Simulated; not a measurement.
# BaAg2F6: further runs on a relaxed guess, part 3 of 3

Aim: for this structure of BaAg2F6, see whether it has a gap, which orbitals make up the states near it and how charge is shared, tighten the relaxation and test it by its phonons.

DFT PBE, scalar-relativistic, plane waves, PAW.

**4. Force constants and dispersion**

Contents of input.yaml:

```yaml
crystal:
  lattice:
    - [6.0715224974, -0.0195370625, -0.0187681998]
    - [-3.005088026, 5.3660794929, 0.0054350036]
    - [-3.0430915155, -1.7463684614, 5.0823459192]
  atoms:
    - { symbol: Ba, position: [0.9919280834, 0.4815944307, 0.4814386233] }
    - { symbol: Ag, position: [0.5013584159, 0.2507935941, 0.7502207361] }
    - { symbol: Ag, position: [0.4993107951, 0.7498547919, 0.2507913305] }
    - { symbol: F, position: [0.0182430367, 0.0533902777, 0.5645020665] }
    - { symbol: F, position: [0.9822707029, 0.4707553182, 0.9042243085] }
    - { symbol: F, position: [0.6022436906, 0.5499902344, 0.0694332464] }
    - { symbol: F, position: [0.5590187729, 0.0438268331, 0.0458497099] }
    - { symbol: F, position: [0.3960285391, 0.9230855025, 0.4583759199] }
    - { symbol: F, position: [0.4495979633, 0.4767090172, 0.4751640592] }
basis:
  ecutwfc: 420
kpoints:
  mp_grid: { grid: [8, 8, 8] }
hamiltonian:
  xc: pbe
scf:
  occupations: { method: fermi_dirac, width: 0.15 }
output:
  eigenvalues: true
phonons:
  method: dfpt
  eigenvectors: true
  qmesh: [2, 1, 1]
  temperatures: { t_max: 1000, t_step: 100 }
  qpath:
    path:
      - [[0.0, 0.0, 0.0], [0.0, 0.0, 0.5]]
      - [[0.0, -0.5, 0.0], [0.0, 0.0, 0.0], [0.5, 0.0, -0.5]]
      - [[0.5, -0.5, 0.0], [0.0, 0.0, 0.0], [0.5, -0.5, -0.5]]
      - [[0.5, 0.0, 0.0], [0.0, 0.0, 0.0], [0.0, -0.5, 0.5]]
    npoints: 8
```

Run with:

```console
dft run input.yaml --threads 4 --pin off --max-ram 8192MiB --backend cpu --events-out ev --progress --plain --runs-dir out
```

What it wrote:

```text
Warning: RAYON_NUM_THREADS=4 ignored (pool sized by the plan → 4); use --threads N
band count auto-derived: 55 (N_el = 90.0; filled up to band 45; 54 by the electrons, moments and atoms)
Engine: dft, aarch64-unknown-linux-gnu
Pseudopotentials: kind: paw
Pseudopotential: Ba, paw, valence charge 10, recommended cutoff 420 eV (normal), Ba.paw
Pseudopotential: Ag, paw, valence charge 19, recommended cutoff 420 eV (normal), Ag.paw
Pseudopotential: F, paw, valence charge 7, recommended cutoff 420 eV (normal), F.paw
Functional definition: PBE
  parameter kappa = 0.804
  parameter beta = 0.06672455060314922
  exchange = pbe_x(kappa = kappa, mu = beta*pi^2/3)
  correlation = pbe_c(beta = beta)
Crystal: 9 atoms, lattice volume = 164.939 Å³
Basis set: ecut = 420 eV, 3217 PW (Γ), exchange–correlation on 90×90×90 points (8 copies of the dense FFT grid, shifted against one another)
Bands: 55, of which v1, the nominal top of the filled ones, is band 45 counted from 1 (44 counted from 0)
Symmetry: 1 space group operations
k-points: 260 of 512 (time reversal used)
Non-local potential: Ba, projectors of the file, l = 0: 3, l = 1: 2, l = 2: 2, l = 3: 2
Non-local potential: Ag, projectors of the file, l = 0: 3, l = 1: 2, l = 2: 2, l = 3: 1
Non-local potential: F, projectors of the file, l = 0: 2, l = 1: 2, l = 2: 1
PAW form: soft (Blöchl's): semilocal exchange-correlation on the pseudo side does not see the compensation charge
PAW one-centre angular grid: Ba, 194 points (default); XC on 64 Gauss nodes
PAW one-centre angular grid: Ag, 590 points (default); XC on 64 Gauss nodes
PAW one-centre angular grid: F, 110 points (default); XC on 64 Gauss nodes
Initial density: superposition of atomic densities (neutral atoms: chi_scale 0, normalization atom), corrected by the library's trained network
Initial wavefunctions: pseudopotential atomic-orbital guess
Functional: x = pbe(κ = 0.804, μ = 0.2195149727645171), c = pbe(β = 0.06672455060314922)
SCF iter   1: F=—  HF=-25982.451968 eV  |F-HF|=—  |Δ(HF+E_count)|=         —  Δρ=2.80e-3  dr2=9.24e-3  ethr=1.77e-3  ⟨swp⟩=6.6  Hψ=58378  notcnv=0  defer=626
preconditioner: auto → LDOS  [metal: Δε(μ)=0.002 eV  Ē_g=13.803 eV  σ=0.150 eV  W_gap=0.00  n_scr=50 (ndim 8)  ℏωp=24.9 eV  f_vac=0.226  D(μ)=3.04/eV (n_scr^D=14)  β→1.0]
SCF iter   2: F=—  HF=-25982.461180 eV  |F-HF|=—  |Δ(HF+E_count)|=   9.21e-3  Δρ=3.41e-3  dr2=1.34e-2  ethr=1.03e-5  ⟨swp⟩=2.0  Hψ=28722  notcnv=0  defer=639
SCF iter   3: F=—  HF=-25982.456875 eV  |F-HF|=—  |Δ(HF+E_count)|=   4.30e-3  Δρ=6.13e-4  dr2=3.79e-4  ethr=1.03e-5  ⟨swp⟩=2.0  Hψ=23068  notcnv=0  defer=639
SCF iter   4: F=—  HF=-25982.456810 eV  |F-HF|=—  |Δ(HF+E_count)|=   6.51e-5  Δρ=2.78e-4  dr2=1.13e-4  ethr=4.22e-7  ⟨swp⟩=2.0  Hψ=25298  notcnv=0  defer=639
SCF iter   5: F=—  HF=-25982.456795 eV  |F-HF|=—  |Δ(HF+E_count)|=   1.55e-5  Δρ=1.33e-4  dr2=2.59e-5  ethr=1.26e-7  ⟨swp⟩=2.0  Hψ=24931  notcnv=0  defer=639
SCF iter   6: F=—  HF=-25982.456787 eV  |F-HF|=—  |Δ(HF+E_count)|=   7.80e-6  Δρ=8.06e-5  dr2=1.03e-5  ethr=2.87e-8  ⟨swp⟩=2.0  Hψ=24790  notcnv=0  defer=639
SCF iter   7: F=—  HF=-25982.456788 eV  |F-HF|=—  |Δ(HF+E_count)|=   1.05e-6  Δρ=1.87e-5  dr2=5.47e-7  ethr=1.14e-8  ⟨swp⟩=2.3  Hψ=20341  notcnv=0  defer=639
SCF iter   8: F=—  HF=-25982.456915 eV  |F-HF|=—  |Δ(HF+E_count)|=   1.27e-4  Δρ=5.91e-6  dr2=5.20e-8  ethr=6.07e-10  ⟨swp⟩=2.0  Hψ=22425  notcnv=0  defer=639
SCF iter   9: F=—  HF=-25982.456915 eV  |F-HF|=—  |Δ(HF+E_count)|=   6.54e-9  Δρ=2.34e-6  dr2=7.81e-9  ethr=5.78e-11  ⟨swp⟩=2.0  Hψ=22320  notcnv=0  defer=639
SCF iter  10: F=—  HF=-25982.456915 eV  |F-HF|=—  |Δ(HF+E_count)|=  4.44e-10  Δρ=5.51e-7  dr2=3.70e-10  ethr=8.68e-12  ⟨swp⟩=2.1  Hψ=22566  notcnv=0  defer=639
SCF iter  11: F=—  HF=-25982.456915 eV  |F-HF|=—  |Δ(HF+E_count)|=  1.53e-10  Δρ=1.13e-7  dr2=1.50e-11  ethr=1.00e-12  ⟨swp⟩=2.5  Hψ=22935  notcnv=0  defer=639
SCF iter  12: F=-25982.456915 eV  HF=-25982.456915 eV  |F-HF|=7.28e-12  |Δ(HF+E_count)|=  1.46e-11  Δρ=3.05e-8  dr2=1.05e-12  ethr=1.00e-12  ⟨swp⟩=15.0  Hψ=85702  notcnv=0
SCF 1 converged in 12 iterations: F = -25982.456915 eV  dr2 = 1.05e-12
phonons: the bands overlap, so this run is a metal and interpolates without the dipole-dipole term. If the crystal is really an insulator or semiconductor, its LO-TO splitting is missing
NSCF: frozen V_eff on 260 k-points
WARN: eigensolver did not converge (k=0): 1 band(s) unlocked after 20 sweeps at ethr=3.26e-12 eV (storage-precision floor; scheduled 1.00e-12 eV) (lowest unlocked band 54, counted from 0; max residual 1.74e-4 eV among the unlocked bands, 1.74e-4 eV over every band; other slots of this pass that fall short are told together in one closing line; warning suppressed until the next SCF loop or pass starts)
WARN: eigensolver did not converge in 17 slots of this pass, the one above among them; of largest residual over every band (k=1): 1 band(s) unlocked (lowest unlocked band 54, counted from 0; max residual 2.71e-4 eV among the unlocked bands, 2.71e-4 eV over every band); of lowest unlocked band (k=0): band 54
NSCF: frozen V_eff on 260 k-points
DFPT response loops at q = (0, 0, 0) (fractional): preconditioner auto → none (partly filled bands, converged f_vac=0.228); β = 0.50; Broyden in place of MSR1
```

Run time: 25 min. Hardware: 4 threads of Arm Neoverse V2, shared host.

Time ran out before the run ended; nothing from it is used below.

**5. Linear response at Γ**

Changes to input.yaml since step 4:

```diff
@@ -28,10 +28 @@
   eigenvectors: true
-  qmesh: [2, 1, 1]
-  temperatures: { t_max: 1000, t_step: 100 }
-  qpath:
-    path:
-      - [[0.0, 0.0, 0.0], [0.0, 0.0, 0.5]]
-      - [[0.0, -0.5, 0.0], [0.0, 0.0, 0.0], [0.5, 0.0, -0.5]]
-      - [[0.5, -0.5, 0.0], [0.0, 0.0, 0.0], [0.5, -0.5, -0.5]]
-      - [[0.5, 0.0, 0.0], [0.0, 0.0, 0.0], [0.0, -0.5, 0.5]]
-    npoints: 8
```

Run with:

```console
dft run input.yaml --threads 4 --pin off --max-ram 8192MiB --backend cpu --events-out ev --progress --plain --runs-dir out
```

What it wrote:

```text
Warning: RAYON_NUM_THREADS=4 ignored (pool sized by the plan → 4); use --threads N
band count auto-derived: 55 (N_el = 90.0; filled up to band 45; 54 by the electrons, moments and atoms)
Engine: dft, aarch64-unknown-linux-gnu
Pseudopotentials: kind: paw
Pseudopotential: Ba, paw, valence charge 10, recommended cutoff 420 eV (normal), Ba.paw
Pseudopotential: Ag, paw, valence charge 19, recommended cutoff 420 eV (normal), Ag.paw
Pseudopotential: F, paw, valence charge 7, recommended cutoff 420 eV (normal), F.paw
Functional definition: PBE
  parameter kappa = 0.804
  parameter beta = 0.06672455060314922
  exchange = pbe_x(kappa = kappa, mu = beta*pi^2/3)
  correlation = pbe_c(beta = beta)
Crystal: 9 atoms, lattice volume = 164.939 Å³
Basis set: ecut = 420 eV, 3217 PW (Γ), exchange–correlation on 90×90×90 points (8 copies of the dense FFT grid, shifted against one another)
Bands: 55, of which v1, the nominal top of the filled ones, is band 45 counted from 1 (44 counted from 0)
Symmetry: 1 space group operations
k-points: 260 of 512 (time reversal used)
Non-local potential: Ba, projectors of the file, l = 0: 3, l = 1: 2, l = 2: 2, l = 3: 2
Non-local potential: Ag, projectors of the file, l = 0: 3, l = 1: 2, l = 2: 2, l = 3: 1
Non-local potential: F, projectors of the file, l = 0: 2, l = 1: 2, l = 2: 1
PAW form: soft (Blöchl's): semilocal exchange-correlation on the pseudo side does not see the compensation charge
PAW one-centre angular grid: Ba, 194 points (default); XC on 64 Gauss nodes
PAW one-centre angular grid: Ag, 590 points (default); XC on 64 Gauss nodes
PAW one-centre angular grid: F, 110 points (default); XC on 64 Gauss nodes
Initial density: superposition of atomic densities (neutral atoms: chi_scale 0, normalization atom), corrected by the library's trained network
Initial wavefunctions: pseudopotential atomic-orbital guess
Functional: x = pbe(κ = 0.804, μ = 0.2195149727645171), c = pbe(β = 0.06672455060314922)
SCF iter   1: F=—  HF=-25982.451968 eV  |F-HF|=—  |Δ(HF+E_count)|=         —  Δρ=2.80e-3  dr2=9.24e-3  ethr=1.77e-3  ⟨swp⟩=6.6  Hψ=58378  notcnv=0  defer=626
preconditioner: auto → LDOS  [metal: Δε(μ)=0.002 eV  Ē_g=13.803 eV  σ=0.150 eV  W_gap=0.00  n_scr=50 (ndim 8)  ℏωp=24.9 eV  f_vac=0.226  D(μ)=3.04/eV (n_scr^D=14)  β→1.0]
SCF iter   2: F=—  HF=-25982.461180 eV  |F-HF|=—  |Δ(HF+E_count)|=   9.21e-3  Δρ=3.41e-3  dr2=1.34e-2  ethr=1.03e-5  ⟨swp⟩=2.0  Hψ=28722  notcnv=0  defer=639
SCF iter   3: F=—  HF=-25982.456875 eV  |F-HF|=—  |Δ(HF+E_count)|=   4.30e-3  Δρ=6.13e-4  dr2=3.79e-4  ethr=1.03e-5  ⟨swp⟩=2.0  Hψ=23068  notcnv=0  defer=639
SCF iter   4: F=—  HF=-25982.456810 eV  |F-HF|=—  |Δ(HF+E_count)|=   6.51e-5  Δρ=2.78e-4  dr2=1.13e-4  ethr=4.22e-7  ⟨swp⟩=2.0  Hψ=25298  notcnv=0  defer=639
SCF iter   5: F=—  HF=-25982.456795 eV  |F-HF|=—  |Δ(HF+E_count)|=   1.55e-5  Δρ=1.33e-4  dr2=2.59e-5  ethr=1.26e-7  ⟨swp⟩=2.0  Hψ=24931  notcnv=0  defer=639
SCF iter   6: F=—  HF=-25982.456787 eV  |F-HF|=—  |Δ(HF+E_count)|=   7.80e-6  Δρ=8.06e-5  dr2=1.03e-5  ethr=2.87e-8  ⟨swp⟩=2.0  Hψ=24790  notcnv=0  defer=639
SCF iter   7: F=—  HF=-25982.456788 eV  |F-HF|=—  |Δ(HF+E_count)|=   1.05e-6  Δρ=1.87e-5  dr2=5.47e-7  ethr=1.14e-8  ⟨swp⟩=2.3  Hψ=20341  notcnv=0  defer=639
SCF iter   8: F=—  HF=-25982.456915 eV  |F-HF|=—  |Δ(HF+E_count)|=   1.27e-4  Δρ=5.91e-6  dr2=5.20e-8  ethr=6.07e-10  ⟨swp⟩=2.0  Hψ=22425  notcnv=0  defer=639
SCF iter   9: F=—  HF=-25982.456915 eV  |F-HF|=—  |Δ(HF+E_count)|=   6.54e-9  Δρ=2.34e-6  dr2=7.81e-9  ethr=5.78e-11  ⟨swp⟩=2.0  Hψ=22320  notcnv=0  defer=639
SCF iter  10: F=—  HF=-25982.456915 eV  |F-HF|=—  |Δ(HF+E_count)|=  4.44e-10  Δρ=5.51e-7  dr2=3.70e-10  ethr=8.68e-12  ⟨swp⟩=2.1  Hψ=22566  notcnv=0  defer=639
SCF iter  11: F=—  HF=-25982.456915 eV  |F-HF|=—  |Δ(HF+E_count)|=  1.53e-10  Δρ=1.13e-7  dr2=1.50e-11  ethr=1.00e-12  ⟨swp⟩=2.5  Hψ=22935  notcnv=0  defer=639
SCF iter  12: F=-25982.456915 eV  HF=-25982.456915 eV  |F-HF|=7.28e-12  |Δ(HF+E_count)|=  1.46e-11  Δρ=3.05e-8  dr2=1.05e-12  ethr=1.00e-12  ⟨swp⟩=15.0  Hψ=85702  notcnv=0
SCF 1 converged in 12 iterations: F = -25982.456915 eV  dr2 = 1.05e-12
DFPT response loops at Γ: preconditioner auto → none (partly filled bands, converged f_vac=0.228); β = 0.50; Broyden in place of MSR1
```

It took 8.3 min on 4 threads of Arm Neoverse V2, shared host.

It was stopped at the time limit.

**6. What came out**

This closing draws on all 3 parts.

| quantity | value |
| --- | --- |
| gap | none (metal) |
| states at the Fermi level | 2.19 per eV per cell |
| Bader charges | Ba +1.72, Ag +1.16 to +1.17, F -0.69 to -0.66 e |

There is no gap at this level. Of the projected weight within 0.25 eV of the Fermi level, the largest part is Ag 4d (54 %) and F 2p (44 %). Bader charges reach 1.7 e, so charge transfer in this metal is strong. The final runs have no spin polarisation, so a magnetic state may lie lower.
